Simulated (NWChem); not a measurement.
|  | SMILES | formula | geometry optimised at |
|---|---|---|---|
| A | c1ncncn1 | C3H3N3 | PBE0/def2-SVP |
| B | N#P | PN | PBE0/def2-SVP |
| C | O1COCOC1 | C3H6O3 | PBE0/def2-SVP |
| D | FC(F)C | C2H4F2 | PBE0/def2-SVP |

### Question
Rank by dipole moment, lowest first, as NWChem gives it at CAM-B3LYP/def2-TZVPD. Flexible species stand in one conformer each, which need not be the lowest.

### Answer
A (0.00 D), C (2.00 D), D (2.25 D), B (3.03 D)
